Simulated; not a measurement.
# An N vacancy in zincblende AlN, 63 atoms, charge 0, part 2 of 2

PAW. The steps go on from the part before.

### Step 4. The band

The input, in.yaml:

```yaml
crystal:
  lattice:
    - [8.755444, 0.000000, 0.000000]
    - [0.000000, 8.755444, 0.000000]
    - [0.000000, 0.000000, 8.755444]
  atoms:
    - { symbol: Al, position: [0.999077, 0.000137, 0.999800] }
    - { symbol: Al, position: [0.999872, 0.001596, 0.499146] }
    - { symbol: Al, position: [0.999885, 0.499481, 0.001272] }
    - { symbol: Al, position: [0.999769, 0.500257, 0.499851] }
    - { symbol: Al, position: [0.500147, 0.998501, 0.998187] }
    - { symbol: Al, position: [0.500313, 0.999904, 0.500268] }
    - { symbol: Al, position: [0.500272, 0.500657, 0.999553] }
    - { symbol: Al, position: [0.490685, 0.504192, 0.503815], spin: 0.25 }
    - { symbol: Al, position: [0.250296, 0.249671, 0.999732] }
    - { symbol: Al, position: [0.249340, 0.248430, 0.499047] }
    - { symbol: Al, position: [0.249727, 0.750562, 0.000778] }
    - { symbol: Al, position: [0.249894, 0.749661, 0.499623] }
    - { symbol: Al, position: [0.749504, 0.251342, 0.998616] }
    - { symbol: Al, position: [0.748709, 0.250640, 0.500385] }
    - { symbol: Al, position: [0.749168, 0.749452, 0.999497] }
    - { symbol: Al, position: [0.757245, 0.746102, 0.505747], spin: 0.25 }
    - { symbol: Al, position: [0.250320, 0.000081, 0.249289] }
    - { symbol: Al, position: [0.249739, 0.001120, 0.750162] }
    - { symbol: Al, position: [0.249303, 0.499386, 0.248041] }
    - { symbol: Al, position: [0.249918, 0.499998, 0.749251] }
    - { symbol: Al, position: [0.749491, 0.998937, 0.250985] }
    - { symbol: Al, position: [0.749172, 0.999837, 0.749092] }
    - { symbol: Al, position: [0.748751, 0.500773, 0.250265] }
    - { symbol: Al, position: [0.757272, 0.506124, 0.745790], spin: 0.25 }
    - { symbol: Al, position: [0.998976, 0.249880, 0.249506] }
    - { symbol: Al, position: [0.999717, 0.248868, 0.750294] }
    - { symbol: Al, position: [0.999734, 0.750697, 0.248517] }
    - { symbol: Al, position: [0.999317, 0.749926, 0.749492] }
    - { symbol: Al, position: [0.499827, 0.251192, 0.250851] }
    - { symbol: Al, position: [0.500108, 0.250456, 0.748986] }
    - { symbol: Al, position: [0.500114, 0.749314, 0.250086] }
    - { symbol: Al, position: [0.493773, 0.743983, 0.743697], spin: 0.25 }
    - { symbol: N, position: [0.124750, 0.125178, 0.124801] }
    - { symbol: N, position: [0.124764, 0.125211, 0.624700] }
    - { symbol: N, position: [0.124769, 0.625054, 0.124820] }
    - { symbol: N, position: [0.124844, 0.625255, 0.624874] }
    - { symbol: N, position: [0.624498, 0.125134, 0.124773] }
    - { symbol: N, position: [0.624807, 0.125253, 0.624908] }
    - { symbol: N, position: [0.624809, 0.625270, 0.124911] }
    - { symbol: N, position: [0.375992, 0.374779, 0.124311] }
    - { symbol: N, position: [0.372530, 0.371689, 0.625624] }
    - { symbol: N, position: [0.376146, 0.875417, 0.125111] }
    - { symbol: N, position: [0.373648, 0.877321, 0.623648] }
    - { symbol: N, position: [0.873433, 0.375022, 0.125502] }
    - { symbol: N, position: [0.876026, 0.373177, 0.623905] }
    - { symbol: N, position: [0.873568, 0.875622, 0.124517] }
    - { symbol: N, position: [0.877109, 0.878814, 0.625919] }
    - { symbol: N, position: [0.375963, 0.124662, 0.374433] }
    - { symbol: N, position: [0.376131, 0.125454, 0.875069] }
    - { symbol: N, position: [0.372437, 0.625957, 0.371289] }
    - { symbol: N, position: [0.373596, 0.624009, 0.876984] }
    - { symbol: N, position: [0.873452, 0.125889, 0.374658] }
    - { symbol: N, position: [0.873575, 0.124895, 0.875255] }
    - { symbol: N, position: [0.876091, 0.624304, 0.372790] }
    - { symbol: N, position: [0.877153, 0.626292, 0.878468] }
    - { symbol: N, position: [0.125055, 0.374717, 0.374362] }
    - { symbol: N, position: [0.124483, 0.374736, 0.875332] }
    - { symbol: N, position: [0.124479, 0.875734, 0.374393] }
    - { symbol: N, position: [0.125263, 0.875614, 0.875215] }
    - { symbol: N, position: [0.622585, 0.379907, 0.379545] }
    - { symbol: N, position: [0.626477, 0.380100, 0.870159] }
    - { symbol: N, position: [0.626467, 0.870521, 0.379711] }
    - { symbol: N, position: [0.623088, 0.870285, 0.869942] }
  symmetry: { detect: false }
kpoints:
  mp_grid: { grid: [1, 1, 1], shift: [0.25, 0.25, 0.25] }
hamiltonian:
  xc: pbesol
magnetization:
  spin_polarized: true
scf:
  occupations: { method: fermi_dirac, width: 0.01 }
neb:
  images: 5
  f_tol: 0.06
  max_iterations: 90
  relax_end_points: true
  final_atoms:
    - { symbol: Al, position: [0.999077, 0.000137, 0.999800] }
    - { symbol: Al, position: [0.999872, 0.001596, 0.499146] }
    - { symbol: Al, position: [0.999885, 0.499481, 0.001272] }
    - { symbol: Al, position: [0.999769, 0.500257, 0.499851] }
    - { symbol: Al, position: [0.500147, 0.998501, 0.998187] }
    - { symbol: Al, position: [0.500313, 0.999904, 0.500268] }
    - { symbol: Al, position: [0.500272, 0.500657, 0.999553] }
    - { symbol: Al, position: [0.490685, 0.504192, 0.503815], spin: 0.25 }
    - { symbol: Al, position: [0.250296, 0.249671, 0.999732] }
    - { symbol: Al, position: [0.249340, 0.248430, 0.499047] }
    - { symbol: Al, position: [0.249727, 0.750562, 0.000778] }
    - { symbol: Al, position: [0.249894, 0.749661, 0.499623] }
    - { symbol: Al, position: [0.749504, 0.251342, 0.998616] }
    - { symbol: Al, position: [0.748709, 0.250640, 0.500385] }
    - { symbol: Al, position: [0.749168, 0.749452, 0.999497] }
    - { symbol: Al, position: [0.757245, 0.746102, 0.505747], spin: 0.25 }
    - { symbol: Al, position: [0.250320, 0.000081, 0.249289] }
    - { symbol: Al, position: [0.249739, 0.001120, 0.750162] }
    - { symbol: Al, position: [0.249303, 0.499386, 0.248041] }
    - { symbol: Al, position: [0.249918, 0.499998, 0.749251] }
    - { symbol: Al, position: [0.749491, 0.998937, 0.250985] }
    - { symbol: Al, position: [0.749172, 0.999837, 0.749092] }
    - { symbol: Al, position: [0.748751, 0.500773, 0.250265] }
    - { symbol: Al, position: [0.757272, 0.506124, 0.745790], spin: 0.25 }
    - { symbol: Al, position: [0.998976, 0.249880, 0.249506] }
    - { symbol: Al, position: [0.999717, 0.248868, 0.750294] }
    - { symbol: Al, position: [0.999734, 0.750697, 0.248517] }
    - { symbol: Al, position: [0.999317, 0.749926, 0.749492] }
    - { symbol: Al, position: [0.499827, 0.251192, 0.250851] }
    - { symbol: Al, position: [0.500108, 0.250456, 0.748986] }
    - { symbol: Al, position: [0.500114, 0.749314, 0.250086] }
    - { symbol: Al, position: [0.493773, 0.743983, 0.743697], spin: 0.25 }
    - { symbol: N, position: [0.124750, 0.125178, 0.124801] }
    - { symbol: N, position: [0.124764, 0.125211, 0.624700] }
    - { symbol: N, position: [0.124769, 0.625054, 0.124820] }
    - { symbol: N, position: [0.124844, 0.625255, 0.624874] }
    - { symbol: N, position: [0.624498, 0.125134, 0.124773] }
    - { symbol: N, position: [0.624807, 0.125253, 0.624908] }
    - { symbol: N, position: [0.624809, 0.625270, 0.124911] }
    - { symbol: N, position: [0.375992, 0.374779, 0.124311] }
    - { symbol: N, position: [0.372530, 0.371689, 0.625624] }
    - { symbol: N, position: [0.376146, 0.875417, 0.125111] }
    - { symbol: N, position: [0.373648, 0.877321, 0.623648] }
    - { symbol: N, position: [0.873433, 0.375022, 0.125502] }
    - { symbol: N, position: [0.876026, 0.373177, 0.623905] }
    - { symbol: N, position: [0.873568, 0.875622, 0.124517] }
    - { symbol: N, position: [0.877109, 0.878814, 0.625919] }
    - { symbol: N, position: [0.375963, 0.124662, 0.374433] }
    - { symbol: N, position: [0.376131, 0.125454, 0.875069] }
    - { symbol: N, position: [0.372437, 0.625957, 0.371289] }
    - { symbol: N, position: [0.373596, 0.624009, 0.876984] }
    - { symbol: N, position: [0.873452, 0.125889, 0.374658] }
    - { symbol: N, position: [0.873575, 0.124895, 0.875255] }
    - { symbol: N, position: [0.876091, 0.624304, 0.372790] }
    - { symbol: N, position: [0.877153, 0.626292, 0.878468] }
    - { symbol: N, position: [0.125055, 0.374717, 0.374362] }
    - { symbol: N, position: [0.124483, 0.374736, 0.875332] }
    - { symbol: N, position: [0.124479, 0.875734, 0.374393] }
    - { symbol: N, position: [0.125263, 0.875614, 0.875215] }
    - { symbol: N, position: [0.622585, 0.379907, 0.379545] }
    - { symbol: N, position: [0.625000, 0.625000, 0.625000] }
    - { symbol: N, position: [0.626467, 0.870521, 0.379711] }
    - { symbol: N, position: [0.623088, 0.870285, 0.869942] }
```

Started as:

```console
> dft run in.yaml --threads 8 --pin off --max-ram 118750MiB --runs-dir r --events-out ev --progress --plain --backend cuda --devices 0, --max-vram 170GiB
```

The log of this run was not kept. Its report gave:

```tsv
item	value
plane waves	13205
k points	1
bands	189
electrons	251
SCF iterations of the last step	3
free energy (eV)	-28601.6324
E at zero smearing (eV)	-28601.6324
Fermi energy (eV)	9.232
magnetisation (μB)	1.000
largest force (eV/Å)	0.000 on atom 61
```

It took 47 s on 1 × NVIDIA GB200 with 8 threads of Arm Neoverse-V2, shared host; peak host memory 2.2 GiB.

The converged band, image by image:

```tsv
image	path (Å)	energy (eV)	N61: x	y	z (Å)
0	0.00	0.000	5.485	3.328	7.618
1	0.58	0.993	5.341	3.644	7.295
2	1.17	2.748	5.147	4.008	6.924
3	1.75	3.405	5.049	4.401	6.531
4	2.34	2.758	5.102	4.796	6.136
5	2.92	1.126	5.299	5.130	5.807
6	3.50	0.000	5.484	5.431	5.515
```

At the highest image the nearest atoms to N61 are Al24 at 1.79 Å, Al8 at 2.12 Å, Al32 at 2.13 Å, Al30 at 2.18 Å, Al7 at 2.19 Å.

The barrier read from these images is 3.40 eV, at the single k point (¼, ¼, ¼) in a cell of 63 atoms.

### Step 5. HSE06 single point

The input, in.yaml:

```yaml
crystal:
  lattice:
    - [8.755444, 0.000000, 0.000000]
    - [0.000000, 8.755444, 0.000000]
    - [0.000000, 0.000000, 8.755444]
  atoms:
    - { symbol: Al, position: [0.999187, 0.002213, 0.000463] }
    - { symbol: Al, position: [0.000513, 0.999658, 0.499012] }
    - { symbol: Al, position: [0.002054, 0.499121, 0.003781] }
    - { symbol: Al, position: [0.004637, 0.500958, 0.492759] }
    - { symbol: Al, position: [0.500409, 0.998592, 0.998495] }
    - { symbol: Al, position: [0.501454, 0.999824, 0.502660] }
    - { symbol: Al, position: [0.499286, 0.502171, 0.983411] }
    - { symbol: Al, position: [0.497196, 0.492027, 0.517237], spin: 0.25 }
    - { symbol: Al, position: [0.252035, 0.249857, 0.999984] }
    - { symbol: Al, position: [0.243140, 0.244545, 0.495596] }
    - { symbol: Al, position: [0.243296, 0.754041, 0.005161] }
    - { symbol: Al, position: [0.252693, 0.749605, 0.500259] }
    - { symbol: Al, position: [0.747005, 0.247988, 0.002257] }
    - { symbol: Al, position: [0.752067, 0.250736, 0.500684] }
    - { symbol: Al, position: [0.751989, 0.749080, 0.999093] }
    - { symbol: Al, position: [0.755117, 0.750586, 0.499618], spin: 0.25 }
    - { symbol: Al, position: [0.251608, 0.999723, 0.250012] }
    - { symbol: Al, position: [0.255484, 0.000252, 0.750331] }
    - { symbol: Al, position: [0.255395, 0.499645, 0.249740] }
    - { symbol: Al, position: [0.240771, 0.499104, 0.750125] }
    - { symbol: Al, position: [0.750760, 0.998781, 0.250928] }
    - { symbol: Al, position: [0.746138, 0.000525, 0.749975] }
    - { symbol: Al, position: [0.746176, 0.499792, 0.249159] }
    - { symbol: Al, position: [0.780296, 0.519257, 0.730649], spin: 0.25 }
    - { symbol: Al, position: [0.999190, 0.249465, 0.247512] }
    - { symbol: Al, position: [0.002093, 0.245923, 0.751000] }
    - { symbol: Al, position: [0.000536, 0.750901, 0.250103] }
    - { symbol: Al, position: [0.004529, 0.756887, 0.749188] }
    - { symbol: Al, position: [0.500424, 0.251124, 0.251193] }
    - { symbol: Al, position: [0.498956, 0.266576, 0.746964] }
    - { symbol: Al, position: [0.501379, 0.746959, 0.250004] }
    - { symbol: Al, position: [0.497647, 0.732315, 0.757208], spin: 0.25 }
    - { symbol: N, position: [0.126251, 0.124980, 0.125069] }
    - { symbol: N, position: [0.125162, 0.119701, 0.625179] }
    - { symbol: N, position: [0.125164, 0.624709, 0.130357] }
    - { symbol: N, position: [0.122439, 0.627942, 0.622208] }
    - { symbol: N, position: [0.624076, 0.122237, 0.127725] }
    - { symbol: N, position: [0.624348, 0.131640, 0.627550] }
    - { symbol: N, position: [0.624144, 0.622613, 0.118451] }
    - { symbol: N, position: [0.380027, 0.376030, 0.121197] }
    - { symbol: N, position: [0.354064, 0.368453, 0.621084] }
    - { symbol: N, position: [0.376118, 0.874593, 0.126355] }
    - { symbol: N, position: [0.381202, 0.869202, 0.627665] }
    - { symbol: N, position: [0.872329, 0.374884, 0.125121] }
    - { symbol: N, position: [0.885912, 0.372506, 0.620320] }
    - { symbol: N, position: [0.875490, 0.875512, 0.124924] }
    - { symbol: N, position: [0.875435, 0.879574, 0.625529] }
    - { symbol: N, position: [0.376088, 0.123616, 0.375402] }
    - { symbol: N, position: [0.380041, 0.129137, 0.873897] }
    - { symbol: N, position: [0.381005, 0.622271, 0.381053] }
    - { symbol: N, position: [0.354311, 0.628274, 0.881076] }
    - { symbol: N, position: [0.875439, 0.125103, 0.374506] }
    - { symbol: N, position: [0.872056, 0.124982, 0.875246] }
    - { symbol: N, position: [0.875229, 0.624661, 0.370560] }
    - { symbol: N, position: [0.885451, 0.629608, 0.877647] }
    - { symbol: N, position: [0.125802, 0.373673, 0.368631] }
    - { symbol: N, position: [0.121943, 0.371965, 0.878134] }
    - { symbol: N, position: [0.126702, 0.874829, 0.375260] }
    - { symbol: N, position: [0.125809, 0.881401, 0.876137] }
    - { symbol: N, position: [0.624411, 0.377290, 0.381121] }
    - { symbol: N, position: [0.576677, 0.502605, 0.745960] }
    - { symbol: N, position: [0.625900, 0.873795, 0.376161] }
    - { symbol: N, position: [0.624202, 0.868863, 0.872887] }
  symmetry: { detect: false }
kpoints:
  mp_grid: { grid: [1, 1, 1], shift: [0.25, 0.25, 0.25] }
hamiltonian:
  xc: hse06
magnetization:
  spin_polarized: true
scf:
  occupations: { method: fermi_dirac, width: 0.01 }
output:
  forces: true
  eigenvalues: true
  populations: true
  eigenstates: { kpoints: [[0.25, 0.25, 0.25]], e_range: [-6.0, 6.0], localisation: true }
```

Started as:

```console
> dft run in.yaml --threads 8 --pin off --max-ram 118750MiB --runs-dir r --events-out ev --progress --plain --backend cuda --devices 0, --max-vram 170GiB
```

Only the run's report was kept, not its log:

```tsv
item	value
plane waves	13205
k points	1
bands	189
electrons	251
SCF iterations	27
outer exchange loops	2
free energy (eV)	-29195.4486
E at zero smearing (eV)	-29195.4486
Fermi energy (eV)	9.182
magnetisation (μB)	1.000
largest force (eV/Å)	0.220 on atom 13
```

It took 12 s on 1 × NVIDIA GB200 with 8 threads of Arm Neoverse-V2, shared host; peak host memory 2.5 GiB.

At the single k point (¼, ¼, ¼) the filled levels end at 8.527 eV and the empty ones begin at 9.836 eV, a spacing of 1.31 eV.

Frontier states and how far they spread:

```tsv
level (eV)	spin	filling	atoms sharing it	main element	its share	largest atom
-0.42	down	1.00	15.9	Al	0.63	Al16 (0.15)
0.00	up	1.00	11.7	Al	0.59	Al13 (0.16)
1.31	down	0.00	12.3	Al	0.60	Al13 (0.17)
```

Where the spin sits (Löwdin, μB): Al13 +0.26, N61 +0.19, Al24 +0.17, Al16 +0.15, N37 +0.03, N54 +0.03.

### Step 6. What came out

The summary covers parts 1 to 2.

```
                   level        time  top filled to lowest empty (eV)  moment (μB)
      PBEsol, relaxation   5 s (GPU)                             0.60         1.00
                   HSE06  11 s (GPU)                             1.42         1.00
HSE06, at the band's top  12 s (GPU)                             1.31         1.00
```

| quantity | value |
| --- | --- |
| relaxation | 7 recorded steps, 0.83 eV gained |
| largest shift | 0.09 Å (Al16 and others alike) |
| barrier forwards, backwards | 3.40, 3.40 eV |
| jump | N by 2.97 Å |
| band iterations | 22 |
| top less start by HSE06 | 3.82 eV |
| largest local moment | +0.26 μB on Al |

**What this shows.** The relaxation lowers the energy by 0.83 eV; the largest shift is 0.09 Å (Al16 and others alike). The PBEsol barrier is 3.40 eV forwards and 3.40 eV back, about 132 times kT at 300 K. The cell's size and k points aren't converged for it. The top is a first-order saddle. On the same two geometries HSE06 gives 3.82 eV. At the same k points, PBEsol gives a spacing 0.83 eV smaller than the 1.42 eV of HSE06. In a defect cell this spacing can involve defect levels, so it need not be the gap.
